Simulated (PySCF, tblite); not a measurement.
# C6H7BF2O: geometry, infrared bands and NMR shifts

Aim: predict the infrared bands and NMR shifts of C6H7BF2O (`BC1(OC(F)F)C=CC=C1`).

Computed with tblite 0.8.0 and PySCF 2.14.0, with density-fitted response routines of our own, on a single molecule in the gas phase. Atoms count from 0, in the outputs and in this text.

## Step 1: Starting geometry

17 atoms, charge 0, multiplicity 1; geometry from: force field or distance geometry start.

Bonds of the start (Å): B0–C1 1.58, C1–O2 1.39, O2–C3 1.37, C3–F4 1.38, C3–F5 1.38, C1–C6 1.49, C6–C7 1.32, C7–C8 1.46, C8–C9 1.32, C9–C1 1.45, B0–H10 1.19, B0–H11 1.20, C3–H12 1.12, C6–H13 1.08, C7–H14 1.09, C8–H15 1.07, C9–H16 1.09.

## Step 2: Relaxing the molecule with GFN2-xTB

Job settings and geometry (Å):

```
{"job": {"kind": "relax", "xc": "GFN2-xTB", "basis": "xTB"}, "charge": 0, "multiplicity": 1}
B      0.587200     1.002200     1.299200
C      0.040000    -0.061400     0.264000
O      0.902800    -1.126900     0.030500
C      2.123700    -0.789800    -0.500000
F      3.135800    -1.167700     0.364600
F      2.283400    -1.288000    -1.780100
C     -1.179200    -0.662800     0.883000
C     -2.231900    -0.384100     0.144400
C     -1.819800     0.402000    -1.014700
C     -0.510900     0.576700    -0.912100
H      1.389300     1.799400     0.920100
H     -0.163400     1.406000     2.139400
H      2.179800     0.321100    -0.602200
H     -1.138000    -1.231400     1.801000
H     -3.245300    -0.709000     0.383200
H     -2.444100     0.789300    -1.794100
H      0.083500     1.136400    -1.636100
```

Run with:

```bash
> OMP_NUM_THREADS=1 python probes_run.py task.json out
```

The driver reads the jobs from task.json and runs them one after another.

What it wrote:

```text
step      E/eV     max force
  0    -846.15427    3.001
  1    -846.47194    1.481
  2    -846.58480    0.919
  3    -846.65003    0.731
  4    -846.71208    0.445
  5    -846.73527    0.404
  6    -846.75157    0.373
  7    -846.76543    0.337
  8    -846.77876    0.281
  9    -846.78945    0.267
 10    -846.79887    0.290
 11    -846.81035    0.280
 12    -846.82100    0.243
 13    -846.82880    0.213
 14    -846.83470    0.223
 15    -846.84043    0.202
 16    -846.84736    0.211
 17    -846.85745    0.302
 18    -846.87148    0.359
 19    -846.88728    0.324
 20    -846.90084    0.290
 21    -846.91241    0.243
 22    -846.92474    0.263
 23    -846.93830    0.310
 24    -846.95184    0.284
 25    -846.95961    0.387
 26    -846.97142    0.229
 27    -846.97981    0.214
 28    -846.99131    0.179
 29    -846.99499    0.200
 30    -846.99819    0.170
 31    -847.00056    0.161
 32    -847.00423    0.121
 33    -847.00638    0.123
 34    -847.00911    0.098
 35    -847.01143    0.115
 36    -847.01411    0.127
 37    -847.01675    0.125
 38    -847.01962    0.162
 39    -847.02289    0.161
 40    -847.02696    0.176
 41    -847.03182    0.204
 42    -847.03765    0.201
 43    -847.04750    0.258
 44    -847.04571    0.677
 45    -847.07224    0.380
 46    -847.09185    0.424
 47    -847.03215    1.471
 48    -847.12885    0.408
 49    -847.14747    0.354
 50    -847.13058    0.980
 51    -847.17812    0.282
 52    -847.18744    0.248
 53    -847.20950    0.327
 54    -847.21925    0.233
 55    -847.23201    0.192
 56    -847.23631    0.163
 57    -847.24546    0.190
 58    -847.25416    0.252
 59    -847.26239    0.315
 60    -847.27216    0.319
 61    -847.28382    0.251
 62    -847.29562    0.247
 63    -847.30561    0.204
 64    -847.31228    0.348
 65    -847.31813    0.223
 66    -847.32520    0.175
 67    -847.33203    0.143
 68    -847.33638    0.166
 69    -847.34286    0.209
 70    -847.34994    0.259
 71    -847.35670    0.210
 72    -847.36296    0.163
 73    -847.36831    0.149
 74    -847.37500    0.193
 75    -847.38133    0.170
 76    -847.38525    0.147
 77    -847.38731    0.155
 78    -847.38936    0.106
 79    -847.39078    0.057
 80    -847.39186    0.067
 81    -847.39242    0.076
 82    -847.39321    0.071
 83    -847.39402    0.063
 84    -847.39507    0.072
 85    -847.39627    0.102
 86    -847.39738    0.161
 87    -847.39926    0.125
 88    -847.40178    0.152
 89    -847.40637    0.181
 90    -847.40852    0.223
 91    -847.40972    0.457
 92    -847.41730    0.220
 93    -847.42418    0.223
 94    -847.43743    0.428
 95    -847.45401    0.536
 96    -847.47756    0.413
 97    -847.48550    0.463
 98    -847.51125    0.410
 99    -847.52366    0.278
100    -847.53340    0.508
101    -847.55474    0.270
102    -847.56942    0.235
103    -847.58669    0.272
104    -847.59634    0.265
105    -847.61039    0.286
106    -847.61789    0.266
107    -847.62588    0.265
108    -847.63271    0.300
109    -847.63816    0.327
110    -847.64364    0.179
111    -847.64636    0.089
112    -847.64702    0.063
113    -847.64743    0.049
114    -847.64794    0.047
115    -847.64842    0.050
116    -847.64890    0.045
117    -847.64942    0.048
118    -847.64990    0.055
119    -847.65037    0.056
120    -847.65090    0.048
121    -847.65150    0.055
122    -847.65211    0.054
123    -847.65261    0.045
124    -847.65297    0.035
125    -847.65327    0.039
126    -847.65358    0.035
127    -847.65386    0.043
128    -847.65406    0.042
129    -847.65418    0.034
130    -847.65427    0.020
131    -847.65435    0.020
132    -847.65441    0.017
133    -847.65448    0.020
134    -847.65456    0.021
135    -847.65465    0.024
136    -847.65475    0.025
137    -847.65485    0.023
138    -847.65499    0.031
139    -847.65520    0.036
140    -847.65544    0.039
141    -847.65564    0.027
142    -847.65577    0.022
143    -847.65584    0.017
144    -847.65591    0.023
145    -847.65597    0.019
146    -847.65602    0.014
147    -847.65605    0.012
148    -847.65608    0.010
149    -847.65609    0.007
```

The steps of the relaxation: (not every step is listed)

```
step  energy from step 0 (eV)  largest force (eV/Å)
   0                   0.0000                3.0015
   1                  -0.3177                1.4809
   2                  -0.4305                0.9187
   3                  -0.4958                0.7308
   4                  -0.5578                0.4447
   5                  -0.5810                0.4043
   6                  -0.5973                0.3735
   7                  -0.6112                0.3371
   8                  -0.6245                0.2815
  21                  -0.7581                0.2426
  34                  -0.8548                0.0984
  47                  -0.8779                1.4712
  60                  -1.1179                0.3189
  73                  -1.2140                0.1492
  86                  -1.2431                0.1605
  99                  -1.3694                0.2775
 112                  -1.4928                0.0632
 125                  -1.4990                0.0386
 138                  -1.5007                0.0308
 144                  -1.5016                0.0226
 145                  -1.5017                0.0186
 146                  -1.5018                0.0141
 147                  -1.5018                0.0123
 148                  -1.5018                0.0100
 149                  -1.5018                0.0073
```

Close pairs (by a distance rule), those that changed most:

```
 bond  before (Å)  after (Å)  change (Å)
B0–C8       3.392      1.693      -1.700
B0–C1       1.582      2.543      +0.961
B0–C9       2.505      1.714      -0.792
C8–C9       1.324      1.468      +0.144
C1–C6       1.494      1.396      -0.098
C6–C7       1.316      1.381      +0.065
C3–F4       1.384      1.337      -0.047
C7–C8       1.460      1.421      -0.039
```

The final coordinates are the input of the step that follows.

## Step 3: Infrared spectrum with GFN2-xTB

Job settings and geometry (Å):

```
{"job": {"kind": "ir", "xc": "GFN2-xTB", "basis": "xTB"}, "charge": 0, "multiplicity": 1}
B     -0.386278     1.686483     0.439361
C      0.036062    -0.789952     0.043731
O      1.198375    -1.499276     0.171089
C      2.323273    -0.926049    -0.312841
F      3.370174    -1.629596     0.129504
F      2.376608    -0.979037    -1.668563
C     -1.135707    -1.143359     0.715638
C     -2.096793    -0.196433     0.422894
C     -1.548185     0.806203    -0.421106
C     -0.158729     0.410774    -0.682108
H     -0.126308     2.757418     0.040214
H     -0.251442     1.436000     1.573924
H      2.450234     0.135175    -0.021043
H     -1.234653    -1.984468     1.373646
H     -3.094470    -0.180054     0.823340
H     -2.136672     1.410880    -1.087531
H      0.407512     0.697321    -1.550058
```

What it wrote:

```text
mode    cm-1     km/mol
  1      61.7      2.84
  2      66.5      2.98
  3     112.2      0.31
  4     205.7      2.13
  5     269.9      2.19
  6     299.4      3.10
  7     351.6      7.82
  8     378.6      6.23
  9     473.7      8.54
 10     507.8      4.78
 11     589.8     16.52
 12     605.8      2.94
 13     630.3      0.68
 14     709.7     26.03
 15     751.5     36.78
 16     786.3     14.50
 17     793.8     86.15
 18     805.4     16.03
 19     821.5      9.66
 20     853.4      1.47
 21     889.0     73.58
 22     907.6    116.58
 23     976.7     75.78
 24     983.5    173.07
 25    1054.5     22.32
 26    1067.0      9.31
 27    1086.3      8.03
 28    1087.6    143.67
 29    1128.8    410.25
 30    1183.8     55.18
 31    1191.0     31.72
 32    1258.6    153.95
 33    1270.1     35.41
 34    1290.5     30.76
 35    1344.7     28.24
 36    1386.9     24.08
 37    1460.4    231.88
 38    1482.2     91.98
 39    2621.8    149.29
 40    2662.9    117.13
 41    2845.2     39.71
 42    3119.6      4.17
 43    3129.5     10.34
 44    3137.3     13.36
 45    3169.0      8.83
```

Which atoms move in the most intense modes:

```
cm⁻¹  km/mol                                  atoms
 908   116.6  H10 26 %, H11 19 %, H15 18 %, B0 17 %
 984   173.1                       C3 46 %, F5 24 %
1088   143.7                       C3 48 %, F4 29 %
1129   410.2                       C3 47 %, O2 38 %
1259   153.9              C8 18 %, C9 17 %, C1 15 %
1460   231.9                       C1 48 %, C6 23 %
2622   149.3                     H10 73 %, H11 22 %
2663   117.1            H11 70 %, H10 19 %, B0 11 %
```

The optimised geometry no longer has the bonds of the starting formula, so what follows describes that rearranged structure.

## Step 4: Chemical shifts: PBE0/pcSseg-1

Settings changed since step 3:

```diff
@@ -1,2 +1,2 @@
-{"job": {"kind": "ir", "xc": "GFN2-xTB", "basis": "xTB"}, "charge": 0, "multiplicity": 1}
+{"job": {"kind": "nmr", "xc": "PBE0", "basis": "pcSseg-1"}, "charge": 0, "multiplicity": 1}
 B     -0.386278     1.686483     0.439361
```

With the program's defaults for keys left out, this is: GIAO PBE0/pcSseg-1 NMR shielding, non-relativistic, gas phase.

What it wrote:

```text
coarse grid: 15200 points
cycle   1  E = -531.7031194111  dE =  1.972e+00  |g| = 8.791e-01  |ddm| = 3.825e+00
cycle   2  E = -531.5678015635  dE =  1.353e-01  |g| = 1.261e+00  |ddm| = 1.299e+00
cycle   3  E = -531.8449426854  dE = -2.771e-01  |g| = 1.352e-01  |ddm| = 8.360e-01
cycle   4  E = -531.8478881943  dE = -2.946e-03  |g| = 7.696e-02  |ddm| = 2.000e-01
cycle   5  E = -531.8492823641  dE = -1.394e-03  |g| = 1.487e-02  |ddm| = 8.059e-02
cycle   6  E = -531.8493321017  dE = -4.974e-05  |g| = 4.371e-03  |ddm| = 1.810e-02
cycle   7  E = -531.8493362970  dE = -4.195e-06  |g| = 1.046e-03  |ddm| = 5.265e-03
final grid: 150480 points
cycle   8  E = -531.9290680293  dE = -5.643e-05  |g| = 1.203e-02  |ddm| = 3.929e-02
cycle   9  E = -531.9290337159  dE =  3.431e-05  |g| = 1.813e-02  |ddm| = 2.417e-02
cycle  10  E = -531.9290972736  dE = -6.356e-05  |g| = 1.823e-03  |ddm| = 1.518e-02
cycle  11  E = -531.9290980104  dE = -7.368e-07  |g| = 4.835e-04  |ddm| = 2.093e-03
cycle  12  E = -531.9290980566  dE = -4.618e-08  |g| = 1.861e-04  |ddm| = 5.792e-04
cycle  13  E = -531.9290980648  dE = -8.235e-09  |g| = 5.391e-05  |ddm| = 2.116e-04
cycle  14  E = -531.9290980654  dE = -5.962e-10  |g| = 1.481e-05  |ddm| = 5.367e-05
converged SCF energy = -531.9290980654

GIAO shielding tensors (ppm)
atom      isotropic    diamagn.    paramagn.     s11        s22        s33       span
  0 B       65.475     194.548    -129.072    -19.569    104.701    111.294    130.862
  1 C       -8.875     254.248    -263.123   -109.966     -4.168     87.510    197.476
  2 O      128.023     398.529    -270.506     38.730    107.847    237.493    198.763
  3 C       63.665     242.448    -178.784     47.157     69.030     74.807     27.650
  4 F      276.040     465.852    -189.812    181.261    300.331    346.528    165.267
  5 F      267.653     473.424    -205.770    183.299    262.665    356.996    173.696
  6 C       67.621     252.580    -184.959      6.185     46.220    150.458    144.273
  7 C        5.710     253.172    -247.462   -107.812    -34.523    159.465    267.276
  8 C      112.589     257.212    -144.622     70.612    105.711    161.445     90.833
  9 C      115.540     258.139    -142.599     80.901     99.663    166.056     85.156
 10 H       28.465      31.120      -2.655     23.142     27.758     34.494     11.352
 11 H       29.112      30.565      -1.453     24.260     29.295     33.780      9.519
 12 H       24.983      29.091      -4.108     21.693     25.776     27.481      5.788
 13 H       25.596      30.994      -5.398     23.032     26.158     27.598      4.566
 14 H       23.181      30.351      -7.170     21.216     23.328     24.999      3.783
 15 H       26.621      31.514      -4.893     22.205     26.132     31.528      9.323
 16 H       26.744      33.135      -6.391     21.269     28.485     30.479      9.210
```

Wall time 91 s (1 thread of AMD EPYC, shared host); peak memory 0.92 GiB.

Shifts follow as δ = σ(reference) − σ, with reference shieldings (ppm) from runs at the same level and on the same kind of geometry: 1H TMS 31.72, 13C TMS 186.9, 19F CFCl3 170.9, 17O H2O 336.1, 11B BF3·OEt2 100.1. The references are single molecules in the gas phase, so shifts against H2O, NH3 or PH3 are not on the usual liquid scales. Each atom is listed at this fixed geometry, with no averaging over motion; a spectrum would average atoms that exchange fast.

```
atoms  σ (ppm)  δ (ppm)
   C1     -8.9    195.8
   C7      5.7    181.2
   C3     63.7    123.3
   C6     67.6    119.3
   C8    112.6     74.3
   C9    115.5     71.4
  H14    23.18     8.54
  H12    24.98     6.73
  H13    25.60     6.12
  H15    26.62     5.10
  H16    26.74     4.97
  H10    28.46     3.25
  H11    29.11     2.61
   B0     65.5     34.6
   O2    128.0    208.1
   F5    267.7    -96.7
   F4    276.0   -105.1
```

The run also stored atomic charges by several schemes (e):

```
atoms  Mulliken    IAO  Hirshfeld  ESP fit
   B0     -0.01  -0.12       0.03     0.07
   C1      0.30   0.26       0.12     0.31
   O2     -0.43  -0.29      -0.10    -0.29
   C3      0.69   0.61       0.21     0.56
   F4     -0.26  -0.28      -0.09    -0.21
   F5     -0.30  -0.31      -0.11    -0.23
   C6     -0.14  -0.22      -0.07    -0.28
   C7      0.05  -0.06       0.01    -0.11
   C8     -0.25  -0.21      -0.08    -0.21
   C9     -0.30  -0.25      -0.09    -0.22
```

Mayer bond orders: B0–C1 0.09, C1–O2 0.99, O2–C3 1.00, C3–F4 1.03, C3–F5 0.96, C1–C6 1.37, C6–C7 1.47, C7–C8 1.25, C8–C9 0.97, C9–C1 1.26.

Ring of atoms C1, C6, C7, C8, C9: NICS(0) -9.1, NICS(1) -8.6, NICS(1)zz -17.2 ppm.

The two faces differ (NICS(1)zz -20.3 and -14.0 ppm).

The fields below are evaluated on a grid from the run's orbitals.

Frontier orbitals at PBE0/pcSseg-1, with the share of their density that lies nearest to each atom:

```
orbital  energy (eV)                                   lies on
   HOMO        -7.50  C6, C8 about 22 % each; C1 14 %; B0 11 %
   LUMO        -2.03           C1, C7 about 22 % each; B0 20 %
```

ELF in a plane through or near 6 of the atoms.

Ten even steps from ' ' (0.00) to '@' (1.00):
```
                                                        
                                                        
                                                        
                              ::::..                    
                            ::**%%**..                  
                            ..++##==                    
                        ......::--..                    
                  ..    ==**++==--====--..              
              ..--==..  ==**==####**##++..              
      ..--::..--::==..  ++%%==++++--**--                
      ::****====..++==--++****..--%%%%==..              
      ::**%%**----##==%%==****--++::==%%@@@@**          
        --++==  ..%%####==##%%::##%%==@@@@@@@@          
                ::##%%==  ::**==++++::%%@@@@**          
                ..====..  ..%%@@##::  ::++==            
                          --@@@@%%::                    
                            ++**--                      
                                                        
                                                        
                                                        
```
The map spans 12.5 Å across and 10.4 Å up, centred on the molecule. Atoms in the plane (x, y in Å): C1 (-0.3, -0.7), O2 (-1.6, -1.1), C3 (-2.5, -0.1), C6 (0.8, -1.6), C7 (1.9, -0.9), H14 (2.9, -1.3).

On the surface of density 0.002 e/bohr³ the electrostatic potential runs from -0.62 V near O2 to 1.37 V near H12.

## Step 5: Summary of results

| quantity | value |
| --- | --- |
| strongest single infrared mode (GFN2-xTB) | 1129 cm⁻¹, 410 km/mol |
| zero-point energy (GFN2-xTB) | 74.1 kcal/mol |
| 13C shifts against TMS (PBE0/pcSseg-1) | 195.8, 181.2, 123.3, 119.3, 74.3, 71.4 ppm |
| 1H shifts against TMS (PBE0/pcSseg-1) | 8.54, 6.73, 6.12, 5.10, 4.97, 3.25, 2.61 ppm |
| 11B shifts against BF3·OEt2 (PBE0/pcSseg-1) | 34.6 ppm |
| 17O shifts against H2O (PBE0/pcSseg-1) | 208.1 ppm |
| 19F shifts against CFCl3 (PBE0/pcSseg-1) | -96.7, -105.1 ppm |
| surface potential, least and greatest | -0.62 V and 1.37 V |

The optimisation took 149 steps and gained 1.502 eV; among the bonded pairs, B0–C8 changed most, from 3.392 to 1.693 Å. All 45 modes are real, so the xTB geometry is a minimum. The strongest single mode, at 1129 cm⁻¹, moves mainly C3 and O2. GFN2-xTB is a fitted tight-binding method: band positions and strengths are rough. Its intensities can rank the bands wrongly. The structure rearranged or came apart on optimisation; the results belong to the end geometry, not to the formula as drawn. Shifts at one fixed geometry are not the observed spectrum, which averages over the motion. At PBE0/pcSseg-1: The widest tensor belongs to C7: span 267 ppm, with a paramagnetic part of -247 ppm. By nearest atom (PBE0/pcSseg-1), the HOMO sits on C6, C8 about 22 % each; C1 14 % and the LUMO on C1, C7 about 22 % each; B0 20 %.
